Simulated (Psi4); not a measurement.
# HfCl4 (hafnium tetrachloride): r2SCAN/def2-SVP (core potential)

Aim: the vertical singlet–triplet gap of HfCl4 (hafnium tetrachloride) at r2SCAN/def2-SVP (core potential), from 2 runs. 

The results are computed with Psi4 1.11.

23 further runs of the same task are left out: 20 that didn't finish, 3 set aside as unsound or not needed. Runs told in other sessions of the task aren't counted.

## 1. The structure to begin with

HfCl4 has 5 atoms, charge 0, and is taken as a singlet. SMILES: `[Cl][Hf]([Cl])([Cl])[Cl]`. Geometry: relaxed at PBE0-D4/def2-TZVP.

Bond lengths: Cl1–Hf2 2.318 Å, Hf2–Cl3 2.318 Å, Hf2–Cl4 2.318 Å, Hf2–Cl5 2.318 Å. Angles: Cl1–Hf2–Cl3 109.5°, Cl1–Hf2–Cl4 109.5°, Cl1–Hf2–Cl5 109.5°, Cl3–Hf2–Cl4 109.5°, Cl3–Hf2–Cl5 109.5°, Cl4–Hf2–Cl5 109.5°.

## 2. Energy and gradient at r2SCAN/def2-SVP (core potential)

input.in reads:

```
memory 2200 MB

molecule system {
  Cl    -0.09433513    -0.41294295     4.35969266
  Hf     0.00022677    -0.00005669     0.00005669
  Cl     2.84641887    -2.87570963    -1.67815239
  Cl    -3.99146062    -0.77786796    -1.62658176
  Cl     1.23915011     4.06657724    -1.05501520
  units au
  symmetry c1
  no_reorient
  no_com
}

set globals {
  puream               true
  e_convergence        1e-09
  d_convergence        1e-08
  scf_type             pk
  dft_radial_points    99
  dft_spherical_points 590
}

e, wfn = gradient("r2scan/def2-SVP", return_wfn=True)
oeprop(wfn, "MAYER_INDICES", "DIPOLE", "QUADRUPOLE", title="R2SCAN")
```

Started as:

```console
$ psi4 input.in input.out -n 1
```

input.out, cut to the lines that bear on the results:

```text
[...]
    !!!  WARNING: ECP capability is in beta. Please check occupations closely.  !!!
[...]
  Running in c1 symmetry.
[...]
  Nuclear repulsion =  428.719924223727617
[...]
  Multiplicity = 1
[...]
  Nalpha       = 40
  Nbeta        = 40
[...]
    Number of basis functions: 104
[...]
   @RKS iter   1: -1888.41121646887746   -3.21528e-01   3.80669e-03 ADIIS/DIIS
[...]
   @RKS iter  11: -1888.48647714414778   -5.45697e-12   1.66573e-09 DIIS
[...]
    Orbital Energies [Eh]
    ---------------------
    Doubly Occupied:
       1A   -101.191321     2A   -101.191280     3A   -101.191274
       4A   -101.191270     5A     -9.392379     6A     -9.392365
       7A     -9.392360     8A     -9.392356     9A     -7.138003
      10A     -7.137991    11A     -7.137987    12A     -7.137979
      13A     -7.135642    14A     -7.135640    15A     -7.135627
      16A     -7.135626    17A     -7.135622    18A     -7.135612
      19A     -7.135610    20A     -7.135608    21A     -2.500719
      22A     -1.359042    23A     -1.359039    24A     -1.359037
      25A     -0.800248    26A     -0.787369    27A     -0.787362
      28A     -0.787355    29A     -0.395393    30A     -0.375143
      31A     -0.375136    32A     -0.375130    33A     -0.358868
      34A     -0.358867    35A     -0.340425    36A     -0.340421
[...]
  @RKS Final Energy: -1888.48647714414778
   => Energetics <=
    Nuclear Repulsion Energy =            428.7199242237276167
    One-Electron Energy =               -3475.1997431042832432
    Two-Electron Energy =                1276.9330893907713289
    DFT Exchange-Correlation Energy =    -118.9397476543632735
    Empirical Dispersion Energy =           0.0000000000000000
    VV10 Nonlocal Energy =                  0.0000000000000000
    Total Energy =                      -1888.4864771441477842
[...]
  -Total Gradient:
     Atom            X                  Y                   Z
    ------   -----------------  -----------------  -----------------
       1        0.000112236100     0.000447533360    -0.005204385352
       2       -0.000020391453     0.000006978889    -0.000000950721
       3       -0.003398448595     0.003452668887     0.001995243923
       4        0.004807255120     0.000927537738     0.001966360799
       5       -0.001563816093    -0.004883444137     0.001288231032
[...]
 Multipole Moments:
 ------------------------------------------------------------------------------------
     Multipole            Electronic (a.u.)      Nuclear  (a.u.)        Total (a.u.)
 ------------------------------------------------------------------------------------
 L = 1.  Multiply by 2.5417464519 to convert [e a0] to [Debye]
 Dipole X            :          0.0012006           -0.0011338            0.0000667
 Dipole Y            :         -0.0002805            0.0002836            0.0000031
 Dipole Z            :          0.0003281           -0.0002834            0.0000447
 Magnitude           :                                                    0.0000804
 L = 2.  Multiply by 1.3450342976 to convert [e a0^2] to [Debye ang]
 Quadrupole XX       :       -491.2586062          434.8302570          -56.4283492
 Quadrupole XY       :          0.0449573           -0.0440329            0.0009243
[...]
```

Run time: 46 s. Hardware: 1 thread of Intel Xeon Platinum 8259CL at 2.50GHz (Skylake/Cascade Lake), shared host; peak memory 1.1 GiB.

## 3. The triplet, same level

job.json reads:

```json
{
 "schema_name": "qcschema_input",
 "schema_version": 1,
 "molecule": {
  "schema_name": "qcschema_molecule",
  "schema_version": 2,
  "symbols": ["Cl", "Hf", "Cl", "Cl", "Cl"],
  "geometry": [-0.09433513, -0.41294295, 4.35969266, 0.00022677, -5.669e-05, 5.669e-05, 2.84641887, -2.87570963, -1.67815239, -3.99146062, -0.77786796, -1.62658176, 1.23915011, 4.06657724, -1.0550152],
  "molecular_charge": 0,
  "molecular_multiplicity": 3,
  "fix_symmetry": "c1",
  "fix_com": true,
  "fix_orientation": true
 },
 "driver": "gradient",
 "model": {
  "method": "r2scan",
  "basis": "def2-SVP"
 },
 "keywords": {
  "reference": "uks",
  "puream": true,
  "e_convergence": 1e-09,
  "d_convergence": 1e-08,
  "scf_type": "pk",
  "dft_radial_points": 99,
  "dft_spherical_points": 590,
  "maxiter": 100,
  "scf_properties": ["DIPOLE", "MAYER_INDICES", "QUADRUPOLE"]
 }
}
```

Started as:

```console
$ psi4 --qcschema job.json -n 1 --memory 2200MB
```

stdout, cut to the lines that bear on the results:

```text
[...]
  Running in c1 symmetry.
[...]
  Nuclear repulsion =  428.719924223727617
[...]
  Multiplicity = 3
[...]
  Nalpha       = 41
  Nbeta        = 39
[...]
    Number of basis functions: 104
[...]
   @UKS iter   1: -1888.14947631227483   -5.97879e-02   4.24497e-03 DIIS/ADIIS
[...]
   @UKS iter  24: -1888.27439691635482   -2.50111e-12   5.45033e-09 DIIS
[...]
   @S^2 Observed:                2.003824556E+00
[...]
  @UKS Final Energy: -1888.27439691635482
   => Energetics <=
    Nuclear Repulsion Energy =            428.7199242237276167
    One-Electron Energy =               -3475.6212299710259686
    Two-Electron Energy =                1277.6212363257318430
    DFT Exchange-Correlation Energy =    -118.9943274947882514
    Empirical Dispersion Energy =           0.0000000000000000
    VV10 Nonlocal Energy =                  0.0000000000000000
    Total Energy =                      -1888.2743969163548172
  UHF NO Occupations:
  HONO-2 :   39  A 1.9994417
  HONO-1 :   40  A 1.0000000
[...]
 Multipole Moments:
 ------------------------------------------------------------------------------------
     Multipole            Electronic (a.u.)      Nuclear  (a.u.)        Total (a.u.)
 ------------------------------------------------------------------------------------
 L = 1.  Multiply by 2.5417464519 to convert [e a0] to [Debye]
 Dipole X            :          0.0012211           -0.0011338            0.0000872
 Dipole Y            :         -0.0002705            0.0002836            0.0000131
 Dipole Z            :          0.0003187           -0.0002834            0.0000352
 Magnitude           :                                                    0.0000950
 L = 2.  Multiply by 1.3450342976 to convert [e a0^2] to [Debye ang]
 Quadrupole XX       :       -490.2133916          434.8302570          -55.3831346
 Quadrupole XY       :          0.0357782           -0.0440329           -0.0082547
[...]
  -Total Gradient:
     Atom            X                  Y                   Z
    ------   -----------------  -----------------  -----------------
       1        0.000417742041     0.002253240473    -0.038841596465
       2       -0.000050995134     0.000020602833    -0.000013229052
       3       -0.024202758842     0.026148953050     0.015645639591
       4        0.034946575481     0.007987410979     0.015234160899
       5       -0.011179401384    -0.036456260675     0.008003030102
[...]
```

The result, in JSON:

```text
{
 "driver": "gradient",
 "model": {
  "method": "r2scan",
  "basis": "def2-SVP"
 },
 "success": true,
 "return_result": [0.000417742041266044, 0.0022532404729481773, -0.038841596465373496, -5.0995133781315055e-05, 2.0602832560987376e-05, -1.3229051764249372e-05, -0.024202758842061203, 0.026148953050102328, 0.01564563959142696, 0.03494657548118296, 0.007987410978740735, 0.015234160898623304, -0.011179401384464625, -0.03645626067506588, 0.008003030102182354],
 "properties": {
  "calcinfo_nbasis": 104,
  "calcinfo_nmo": 104,
  "calcinfo_nalpha": 41,
  "calcinfo_nbeta": 39,
  "calcinfo_natom": 5,
  "nuclear_repulsion_energy": 428.7199242237276,
  "return_energy": -1888.2743969163548,
  "return_gradient": [0.000417742041266044, 0.0022532404729481773, -0.038841596465373496, -5.0995133781315055e-05, 2.0602832560987376e-05, -1.3229051764249372e-05, -0.024202758842061203, 0.026148953050102328, 0.01564563959142696, 0.03494657548118296, 0.007987410978740735, 0.015234160898623304, -0.011179401384464625, -0.03645626067506588, 0.008003030102182354],
  "scf_one_electron_energy": -3475.621229971026,
  "scf_two_electron_energy": 1277.6212363257318,
  "scf_xc_energy": -118.99432749478825,
  "scf_dipole_moment": [8.722068626143553e-05, 1.308694329749116e-05, 3.522828816970858e-05],
  "scf_total_energy": -1888.2743969163548,
  "scf_total_gradient": [0.000417742041266044, 0.0022532404729481773, -0.038841596465373496, -5.0995133781315055e-05, 2.0602832560987376e-05, -1.3229051764249372e-05, -0.024202758842061203, 0.026148953050102328, 0.01564563959142696, 0.03494657548118296, 0.007987410978740735, 0.015234160898623304, -0.011179401384464625, -0.03645626067506588, 0.008003030102182354],
  "scf_iterations": 24
 }
}
```

Wall time 1.8 min (1 thread of Intel Xeon Platinum 8259CL at 2.50GHz (Skylake/Cascade Lake), shared host); peak memory 1.1 GiB.

## 4. Summary of results

At r2SCAN/def2-SVP (core potential):

| quantity | value |
| --- | --- |
| singlet: total energy | -1888.48648 Eh |
| singlet: dipole moment | 0.00 D |
| singlet: HOMO energy | -8.77 eV |
| singlet: LUMO energy | -2.84 eV |
| singlet: HOMO–LUMO gap | 5.93 eV |
| singlet: largest force on an atom | 0.272 eV/Å |
| triplet: total energy | -1888.27440 Eh |
| triplet: dipole moment | 0.00 D |
| triplet: HOMO energy (highest over α and β) | -2.72 eV |
| triplet: ⟨S²⟩ | 2.004 |
| triplet: largest force on an atom | 2.004 eV/Å |
| vertical energy of the triplet above the singlet | 5.771 eV |

In words: At this shape the triplet lies 5.77 eV (557 kJ/mol) above the singlet. The largest force (singlet) is 0.27 eV/Å: the shape isn't a stationary point for this species at this level.
